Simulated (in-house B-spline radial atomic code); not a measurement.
# Ds⁵⁺: excited configurations

How much energy does it take to promote electrons of Ds⁵⁺ to other shells? Each configuration is solved by itself and compared with the reference.

Method: scalar-relativistic (spin-free one-electron X2C) wB97X, spin-polarised, spherical density, exact exchange averaged over the configuration, Fermi nucleus, basis-set limit. Code: in-house B-spline radial atomic code version 1.

### Step 1. What is computed

| Quantity | Value |
| --- | --- |
| element | darmstadtium (Z = 110) |
| charge | +5 |
| electrons | 105 |
| configuration | [Rn] 5f14 6d5 |
| Hamiltonian | scalar-relativistic (X2C) |
| nucleus | Fermi, rms radius 6.052 fm |

The outer shells:

[Rn] 5f14 6d5
```
[Rn] core
5f [↑↓][↑↓][↑↓][↑↓][↑↓][↑↓][↑↓]
6d [↑ ][↑ ][↑ ][↑ ][↑ ]
```

Where spins are not typed, each open shell is filled with up spins first.

The run's settings:

```ini
Z = 110
electrons = 105.0
configuration = [Rn] 5f14 6d5
hamiltonian = x2c
method = wb97x
spin_polarised = True
nucleus = fermi
rms_radius = 6.0522139476378785
mass_number = 282
atomic_mass = 282.166174
speed_of_light = 137.035999084
exact_exchange = averaged over the configuration
```

This reference run was done before. Its total energy is -44773.845744 hartree, and its levels are (the highest eight at most):

```csv
orbital,occupation,energy (eV),<r> (bohr)
5d down,5,-311.76,0.6147
6s up,1,-185.75,0.9800
6s down,1,-183.68,0.9713
5f up,7,-122.92,0.7523
5f down,7,-122.19,0.7458
6p up,3,-121.30,1.200
6p down,3,-117.05,1.188
6d up,5,-66.699,1.586
```

### Step 2. Run with [Xe] 4f14 5d10 5f14 6s2 6p5 6d5 7s1

Changes to the settings of step 1:

```diff
@@ -2,3 +2,3 @@
 electrons = 105.0
-configuration = [Rn] 5f14 6d5
+configuration = [Xe] 4f14 5d10 5f14 6s2 6p5 6d5 7s1
 hamiltonian = x2c
```

Launch:

```
> python run_scf.py task.json out
```

task.json lists these runs, among others, and the program works through them in turn.

The program writes no log. Results of the run, from its result record (rounded, main fields):

```text
{
  "status": "converged",
  "scf [iteration, energy, orbital gradient]": [
    [1, -44759.9636505, 2.98],
    [2, -44770.2017639, 0.288],
    [3, -44771.6843934, 0.128],
    [4, -44771.7858173, 0.0505],
    [5, -44771.7986219, 0.0135],
    [6, -44771.7999202, 0.00112],
    [7, -44771.7999295, 0.000225],
    [8, -44771.7999305, 4.65e-05],
    [9, -44771.7999305, 3.12e-06],
    [10, -44771.7999305, 4.23e-07]
  ],
  "energy [hartree]": {"total": -44771.7999305, "kinetic": 62672.2642068, "nuclear": -122675.525569, "coulomb": 15923.8341867, "exact_exchange": -121.123284122, "xc": -571.24947116},
  "orbitals [hartree, bohr; first row names the columns]": [
    ["name", "occ", "eps", "<r>"],
    ["1s up", 1.0, -6690.6221, 0.0091065],
    ["1s down", 1.0, -6690.6159, 0.0091065],
    ["2s up", 1.0, -1351.7332, 0.041367],
    ["2s down", 1.0, -1351.72, 0.041367],
    ["2p up", 3.0, -1046.5323, 0.041348],
    ["2p down", 3.0, -1046.5186, 0.041348],
    ["3s up", 1.0, -362.80986, 0.11017],
    ["3s down", 1.0, -362.80271, 0.11017],
    ["3p up", 3.0, -280.81988, 0.11829],
    ["3p down", 3.0, -280.81269, 0.11829],
    ["3d up", 5.0, -222.33886, 0.11059],
    ["3d down", 5.0, -222.32871, 0.11059],
    ["4s up", 1.0, -104.51721, 0.23679],
    ["4s down", 1.0, -104.50314, 0.23679],
    ["4p up", 3.0, -77.76654, 0.26218],
    ["4p down", 3.0, -77.753577, 0.26217],
    ["4d up", 5.0, -55.799841, 0.27322],
    ["4d down", 5.0, -55.785101, 0.27321],
    ["5s up", 1.0, -28.464754, 0.47103],
    ["5s down", 1.0, -28.433218, 0.47119],
    ["5p up", 3.0, -19.548665, 0.5383],
    ["5p down", 3.0, -19.522773, 0.53854],
    ["4f up", 7.0, -36.127731, 0.26032],
    ["4f down", 7.0, -36.116146, 0.26029],
    ["5d up", 5.0, -11.688301, 0.61467],
    ["5d down", 5.0, -11.662637, 0.61401],
    ["5f up", 7.0, -4.7297366, 0.74992],
    ["5f down", 7.0, -4.6832514, 0.7418],
    ["6s up", 1.0, -7.0339689, 0.97557],
    ["6s down", 1.0, -6.8897131, 0.96608],
    ["6p up", 3.0, -4.6388895, 1.1919],
    ["6p down", 2.0, -4.42795, 1.178],
    ["6d up", 5.0, -2.5849209, 1.5576],
    ["7s up", 1.0, -2.3236482, 2.0441]
  ],
  "sum_r [bohr^k]": {"-1": 1208.727, "1": 49.27156, "2": 46.80175},
  "energy_minus_base [hartree]": 2.04581384
}
```

It took 3 s on 1 thread, shared host.

energy_minus_base is the energy less that of the reference run.

### Step 3. Run with [Xe] 4f14 5d10 5f14 6s2 6p5 6d5 7f1

Changes to the settings of step 2:

```diff
@@ -2,3 +2,3 @@
 electrons = 105.0
-configuration = [Xe] 4f14 5d10 5f14 6s2 6p5 6d5 7s1
+configuration = [Xe] 4f14 5d10 5f14 6s2 6p5 6d5 7f1
 hamiltonian = x2c
```

Result record:

```text
{
  "status": "converged",
  "scf [iteration, energy, orbital gradient]": [
    [1, -44758.0888305, 2.98],
    [2, -44768.6263689, 0.339],
    [3, -44770.1000397, 0.128],
    [4, -44770.2013671, 0.0504],
    [5, -44770.2152774, 0.0135],
    [6, -44770.2165042, 0.00108],
    [7, -44770.2165228, 0.000201],
    [8, -44770.2165241, 7.39e-05],
    [9, -44770.2165242, 2.51e-05],
    [10, -44770.2165242, 5.12e-06],
    [11, -44770.2165242, 4.23e-06],
    [12, -44770.2165242, 2.13e-06],
    [13, -44770.2165242, 7.61e-07]
  ],
  "energy [hartree]": {"total": -44770.2165242, "kinetic": 62669.0179562, "nuclear": -122646.635984, "coulomb": 15899.4141902, "exact_exchange": -120.945827431, "xc": -571.066859769},
  "orbitals [hartree, bohr; first row names the columns]": [
    ["name", "occ", "eps", "<r>"],
    ["1s up", 1.0, -6690.8683, 0.0091065],
    ["1s down", 1.0, -6690.8649, 0.0091065],
    ["2s up", 1.0, -1351.971, 0.041367],
    ["2s down", 1.0, -1351.9588, 0.041367],
    ["2p up", 3.0, -1046.7703, 0.041348],
    ["2p down", 3.0, -1046.7569, 0.041348],
    ["3s up", 1.0, -363.04439, 0.11017],
    ["3s down", 1.0, -363.03807, 0.11017],
    ["3p up", 3.0, -281.05479, 0.11829],
    ["3p down", 3.0, -281.04786, 0.11829],
    ["3d up", 5.0, -222.57375, 0.11059],
    ["3d down", 5.0, -222.56363, 0.11059],
    ["4s up", 1.0, -104.75115, 0.23679],
    ["4s down", 1.0, -104.7382, 0.23679],
    ["4p up", 3.0, -78.00088, 0.26218],
    ["4p down", 3.0, -77.988598, 0.26217],
    ["4d up", 5.0, -56.034203, 0.27322],
    ["4d down", 5.0, -56.019979, 0.27321],
    ["5s up", 1.0, -28.697105, 0.47104],
    ["5s down", 1.0, -28.666944, 0.47119],
    ["5p up", 3.0, -19.781255, 0.53824],
    ["5p down", 3.0, -19.756255, 0.53853],
    ["4f up", 7.0, -36.362063, 0.26032],
    ["4f down", 7.0, -36.350813, 0.26029],
    ["5d up", 5.0, -11.919826, 0.61455],
    ["5d down", 5.0, -11.895677, 0.61395],
    ["5f up", 7.0, -4.9596676, 0.74934],
    ["5f down", 7.0, -4.9146651, 0.7413],
    ["6s up", 1.0, -7.2584764, 0.97586],
    ["6s down", 1.0, -7.1178108, 0.96549],
    ["6p up", 3.0, -4.8591855, 1.1858],
    ["6p down", 2.0, -4.651291, 1.1758],
    ["6d up", 5.0, -2.7828075, 1.5311],
    ["7f up", 1.0, -0.78174853, 4.8679]
  ],
  "sum_r [bohr^k]": {"-1": 1208.458, "1": 51.93112, "2": 68.18112},
  "energy_minus_base [hartree]": 3.62922011
}
```

Wall time 4.1 s (1 thread, shared host).

### Step 4. [Rn] 5f14 6d4 7f1

Changes to the settings of step 3:

```diff
@@ -2,3 +2,3 @@
 electrons = 105.0
-configuration = [Xe] 4f14 5d10 5f14 6s2 6p5 6d5 7f1
+configuration = [Rn] 5f14 6d4 7f1
 hamiltonian = x2c
```

Result record:

```text
{
  "status": "converged",
  "scf [iteration, energy, orbital gradient]": [
    [1, -44760.6381446, 2.97],
    [2, -44770.6228759, 0.32],
    [3, -44771.9800238, 0.129],
    [4, -44772.0747975, 0.0499],
    [5, -44772.0874042, 0.0135],
    [6, -44772.0885798, 0.00111],
    [7, -44772.0885902, 0.000213],
    [8, -44772.0885912, 6.14e-05],
    [9, -44772.0885914, 6.23e-06],
    [10, -44772.0885914, 3.88e-06],
    [11, -44772.0885914, 1.1e-06]
  ],
  "energy [hartree]": {"total": -44772.0885914, "kinetic": 62672.0989578, "nuclear": -122661.993627, "coulomb": 15909.9058384, "exact_exchange": -120.974906489, "xc": -571.124853744},
  "orbitals [hartree, bohr; first row names the columns]": [
    ["name", "occ", "eps", "<r>"],
    ["1s up", 1.0, -6690.7313, 0.0091065],
    ["1s down", 1.0, -6690.7318, 0.0091065],
    ["2s up", 1.0, -1351.8556, 0.041367],
    ["2s down", 1.0, -1351.8478, 0.041367],
    ["2p up", 3.0, -1046.6542, 0.041348],
    ["2p down", 3.0, -1046.6466, 0.041348],
    ["3s up", 1.0, -362.93656, 0.11017],
    ["3s down", 1.0, -362.93356, 0.11017],
    ["3p up", 3.0, -280.94681, 0.11829],
    ["3p down", 3.0, -280.9436, 0.11829],
    ["3d up", 5.0, -222.46641, 0.11059],
    ["3d down", 5.0, -222.46012, 0.11059],
    ["4s up", 1.0, -104.64232, 0.23679],
    ["4s down", 1.0, -104.63538, 0.23679],
    ["4p up", 3.0, -77.892111, 0.26218],
    ["4p down", 3.0, -77.885806, 0.26217],
    ["4d up", 5.0, -55.925323, 0.27322],
    ["4d down", 5.0, -55.916956, 0.27322],
    ["5s up", 1.0, -28.586674, 0.47107],
    ["5s down", 1.0, -28.569631, 0.47115],
    ["5p up", 3.0, -19.672061, 0.5383],
    ["5p down", 3.0, -19.658162, 0.53847],
    ["4f up", 7.0, -36.254068, 0.26031],
    ["4f down", 7.0, -36.247538, 0.2603],
    ["5d up", 5.0, -11.811761, 0.6148],
    ["5d down", 5.0, -11.799162, 0.61459],
    ["6s up", 1.0, -7.1523897, 0.97685],
    ["6s down", 1.0, -7.0867443, 0.96961],
    ["6p up", 3.0, -4.7568567, 1.1902],
    ["6p down", 3.0, -4.6248801, 1.1804],
    ["5f up", 7.0, -4.853979, 0.74999],
    ["5f down", 7.0, -4.8303224, 0.7447],
    ["6d up", 4.0, -2.7144885, 1.549],
    ["7f up", 1.0, -0.77398048, 4.9179]
  ],
  "sum_r [bohr^k]": {"-1": 1208.596, "1": 51.76255, "2": 68.09565},
  "energy_minus_base [hartree]": 1.75715297
}
```

It took 3.5 s on 1 thread, shared host.

### Step 5. Run with [Xe] 4f13 5d10 5f14 6s2 6p6 6d5 7f1

Changes to the settings of step 4:

```diff
@@ -2,3 +2,3 @@
 electrons = 105.0
-configuration = [Rn] 5f14 6d4 7f1
+configuration = [Xe] 4f13 5d10 5f14 6s2 6p6 6d5 7f1
 hamiltonian = x2c
```

Result record:

```text
{
  "status": "converged",
  "scf [iteration, energy, orbital gradient]": [
    [1, -44724.2161257, 2.97],
    [2, -44734.9829801, 0.447],
    [3, -44738.0637562, 0.126],
    [4, -44738.1772513, 0.0512],
    [5, -44738.1928898, 0.0132],
    [6, -44738.1940702, 0.000919],
    [7, -44738.1940814, 0.000353],
    [8, -44738.1940835, 6.97e-05],
    [9, -44738.1940836, 9.9e-06],
    [10, -44738.1940836, 7.53e-06],
    [11, -44738.1940836, 7.96e-07]
  ],
  "energy [hartree]": {"total": -44738.1940836, "kinetic": 62644.8004346, "nuclear": -122497.181785, "coulomb": 15803.7309566, "exact_exchange": -120.323715857, "xc": -569.219974438},
  "orbitals [hartree, bohr; first row names the columns]": [
    ["name", "occ", "eps", "<r>"],
    ["1s up", 1.0, -6692.2619, 0.0091066],
    ["1s down", 1.0, -6692.2625, 0.0091066],
    ["2s up", 1.0, -1353.4804, 0.041369],
    ["2s down", 1.0, -1353.4674, 0.041369],
    ["2p up", 3.0, -1048.2793, 0.04135],
    ["2p down", 3.0, -1048.2661, 0.04135],
    ["3s up", 1.0, -364.69412, 0.11017],
    ["3s down", 1.0, -364.62952, 0.11016],
    ["3p up", 3.0, -282.70132, 0.11829],
    ["3p down", 3.0, -282.62418, 0.11827],
    ["3d up", 5.0, -224.21922, 0.11058],
    ["3d down", 5.0, -224.14457, 0.11056],
    ["4s up", 1.0, -106.09853, 0.23631],
    ["4s down", 1.0, -105.9901, 0.23634],
    ["4p up", 3.0, -79.242842, 0.26138],
    ["4p down", 3.0, -79.14248, 0.26143],
    ["4d up", 5.0, -57.235085, 0.27198],
    ["4d down", 5.0, -57.126824, 0.27208],
    ["5s up", 1.0, -29.290999, 0.46801],
    ["5s down", 1.0, -29.241114, 0.46832],
    ["5p up", 3.0, -20.256946, 0.53379],
    ["5p down", 3.0, -20.21975, 0.53423],
    ["4f up", 7.0, -37.65222, 0.25844],
    ["4f down", 6.0, -37.548188, 0.25882],
    ["5d up", 5.0, -12.300856, 0.60693],
    ["5d down", 5.0, -12.269466, 0.6072],
    ["5f up", 7.0, -5.2366617, 0.72901],
    ["5f down", 7.0, -5.1954629, 0.72411],
    ["6s up", 1.0, -7.3851603, 0.96497],
    ["6s down", 1.0, -7.295382, 0.9567],
    ["6p up", 3.0, -4.9306814, 1.1716],
    ["6p down", 3.0, -4.7601191, 1.1608],
    ["6d up", 5.0, -2.8141534, 1.5114],
    ["7f up", 1.0, -0.78682193, 4.8341]
  ],
  "sum_r [bohr^k]": {"-1": 1207.107, "1": 52.20111, "2": 68.04474},
  "energy_minus_base [hartree]": 35.6516607
}
```

Run time: 3.5 s. Hardware: 1 thread, shared host.

### Step 6. Run with [Xe] 4f13 5d10 5f14 6s2 6p6 6d5 6f1

Changes to the settings of step 5:

```diff
@@ -2,3 +2,3 @@
 electrons = 105.0
-configuration = [Xe] 4f13 5d10 5f14 6s2 6p6 6d5 7f1
+configuration = [Xe] 4f13 5d10 5f14 6s2 6p6 6d5 6f1
 hamiltonian = x2c
```

Result record:

```text
{
  "status": "converged",
  "scf [iteration, energy, orbital gradient]": [
    [1, -44724.7775196, 2.97],
    [2, -44735.1086898, 0.453],
    [3, -44738.5290161, 0.127],
    [4, -44738.6532227, 0.0512],
    [5, -44738.6680927, 0.0136],
    [6, -44738.6695834, 0.000978],
    [7, -44738.6695944, 0.000372],
    [8, -44738.6695967, 5.14e-05],
    [9, -44738.6695967, 3.34e-06],
    [10, -44738.6695967, 4.65e-07]
  ],
  "energy [hartree]": {"total": -44738.6695967, "kinetic": 62645.2022932, "nuclear": -122515.028644, "coulomb": 15820.7961149, "exact_exchange": -120.339969751, "xc": -569.299390653},
  "orbitals [hartree, bohr; first row names the columns]": [
    ["name", "occ", "eps", "<r>"],
    ["1s up", 1.0, -6692.0995, 0.0091066],
    ["1s down", 1.0, -6692.1002, 0.0091066],
    ["2s up", 1.0, -1353.317, 0.041369],
    ["2s down", 1.0, -1353.3043, 0.041369],
    ["2p up", 3.0, -1048.116, 0.04135],
    ["2p down", 3.0, -1048.103, 0.04135],
    ["3s up", 1.0, -364.52916, 0.11017],
    ["3s down", 1.0, -364.46426, 0.11016],
    ["3p up", 3.0, -282.53635, 0.11829],
    ["3p down", 3.0, -282.45888, 0.11827],
    ["3d up", 5.0, -224.05427, 0.11058],
    ["3d down", 5.0, -223.97941, 0.11056],
    ["4s up", 1.0, -105.93363, 0.23631],
    ["4s down", 1.0, -105.82522, 0.23634],
    ["4p up", 3.0, -79.078042, 0.26138],
    ["4p down", 3.0, -78.977696, 0.26143],
    ["4d up", 5.0, -57.070308, 0.27199],
    ["4d down", 5.0, -56.962076, 0.27209],
    ["5s up", 1.0, -29.127024, 0.46802],
    ["5s down", 1.0, -29.076721, 0.46833],
    ["5p up", 3.0, -20.09343, 0.5338],
    ["5p down", 3.0, -20.055694, 0.53425],
    ["4f up", 7.0, -37.487395, 0.25844],
    ["4f down", 6.0, -37.383133, 0.25883],
    ["5d up", 5.0, -12.137711, 0.60695],
    ["5d down", 5.0, -12.105872, 0.60724],
    ["5f up", 7.0, -5.0737942, 0.72908],
    ["5f down", 7.0, -5.0324157, 0.72421],
    ["6s up", 1.0, -7.2216121, 0.96514],
    ["6s down", 1.0, -7.1333827, 0.95675],
    ["6p up", 3.0, -4.7686832, 1.1734],
    ["6p down", 3.0, -4.5984684, 1.1612],
    ["6d up", 5.0, -2.6668019, 1.5304],
    ["6f up", 1.0, -1.2412374, 2.5206]
  ],
  "sum_r [bohr^k]": {"-1": 1207.269, "1": 49.99139, "2": 49.41361},
  "energy_minus_base [hartree]": 35.1761476
}
```

Run time: 2.6 s. Hardware: 1 thread, shared host.

### Step 7. Configuration [Rn] 5f13 6d5 7d1

Changes to the settings of step 6:

```diff
@@ -2,3 +2,3 @@
 electrons = 105.0
-configuration = [Xe] 4f13 5d10 5f14 6s2 6p6 6d5 6f1
+configuration = [Rn] 5f13 6d5 7d1
 hamiltonian = x2c
```

Result record:

```text
{
  "status": "converged",
  "scf [iteration, energy, orbital gradient]": [
    [1, -44757.2901446, 2.97],
    [2, -44768.1691286, 0.382],
    [3, -44770.2272017, 0.129],
    [4, -44770.3612475, 0.0507],
    [5, -44770.3777905, 0.0151],
    [6, -44770.3795089, 0.00113],
    [7, -44770.3795226, 0.000396],
    [8, -44770.3795257, 4.29e-05],
    [9, -44770.3795258, 5.17e-06],
    [10, -44770.3795258, 4.19e-07]
  ],
  "energy [hartree]": {"total": -44770.3795258, "kinetic": 62671.7669143, "nuclear": -122636.800691, "coulomb": 15886.1699659, "exact_exchange": -120.833188012, "xc": -570.68252708},
  "orbitals [hartree, bohr; first row names the columns]": [
    ["name", "occ", "eps", "<r>"],
    ["1s up", 1.0, -6690.9657, 0.0091066],
    ["1s down", 1.0, -6690.9663, 0.0091066],
    ["2s up", 1.0, -1352.1116, 0.041368],
    ["2s down", 1.0, -1352.1003, 0.041367],
    ["2p up", 3.0, -1046.9102, 0.041349],
    ["2p down", 3.0, -1046.8991, 0.041348],
    ["3s up", 1.0, -363.22902, 0.11017],
    ["3s down", 1.0, -363.2145, 0.11017],
    ["3p up", 3.0, -281.24024, 0.1183],
    ["3p down", 3.0, -281.22393, 0.11829],
    ["3d up", 5.0, -222.75878, 0.11059],
    ["3d down", 5.0, -222.73935, 0.11059],
    ["4s up", 1.0, -104.92514, 0.23678],
    ["4s down", 1.0, -104.90879, 0.23678],
    ["4p up", 3.0, -78.171416, 0.26216],
    ["4p down", 3.0, -78.156825, 0.26215],
    ["4d up", 5.0, -56.204554, 0.27319],
    ["4d down", 5.0, -56.186056, 0.27317],
    ["5s up", 1.0, -28.857793, 0.47078],
    ["5s down", 1.0, -28.805828, 0.47076],
    ["5p up", 3.0, -19.929404, 0.53749],
    ["5p down", 3.0, -19.875637, 0.53757],
    ["4f up", 7.0, -36.539185, 0.26026],
    ["4f down", 7.0, -36.518096, 0.26028],
    ["5d up", 5.0, -12.047409, 0.61251],
    ["5d down", 5.0, -11.988289, 0.6123],
    ["6s up", 1.0, -7.2765672, 0.96946],
    ["6s down", 1.0, -7.1655866, 0.96205],
    ["6p up", 3.0, -4.8368112, 1.1764],
    ["6p down", 3.0, -4.6535517, 1.1674],
    ["5f up", 7.0, -5.0492147, 0.7409],
    ["5f down", 6.0, -4.9869336, 0.73555],
    ["6d up", 5.0, -2.7293059, 1.5257],
    ["7d up", 1.0, -1.2047341, 3.3766]
  ],
  "sum_r [bohr^k]": {"-1": 1208.369, "1": 50.66535, "2": 54.67528},
  "energy_minus_base [hartree]": 3.46621859
}
```

Wall time 3.1 s (1 thread, shared host).

### Step 8. The excitation energies

| net move | configuration | 2|M_S|+1 | energy above the reference (eV) | largest <r> (bohr) |
| --- | --- | --- | --- | --- |
| 6d → 7f | [Rn] 5f14 6d4 7f1 | 6 | 47.815 | 4.92 |
| 6p → 7s | [Xe] 4f14 5d10 5f14 6s2 6p5 6d5 7s1 | 8 | 55.669 | 2.04 |
| 5f → 7d | [Rn] 5f13 6d5 7d1 | 8 | 94.321 | 3.38 |
| 6p → 7f | [Xe] 4f14 5d10 5f14 6s2 6p5 6d5 7f1 | 8 | 98.756 | 4.87 |
| 4f → 6f | [Xe] 4f13 5d10 5f14 6s2 6p6 6d5 6f1 | 8 | 957.19 | 2.52 |
| 4f → 7f | [Xe] 4f13 5d10 5f14 6s2 6p6 6d5 7f1 | 8 | 970.13 | 4.83 |

What this shows: The lowest of them is 6d → 7f at 47.815 eV and the highest 4f → 7f at 970.13 eV. The reference has 2|M_S|+1 = 6; 5 of the configurations differ from it in spin. These are spherical averages at the typed spins, not spectroscopic levels.
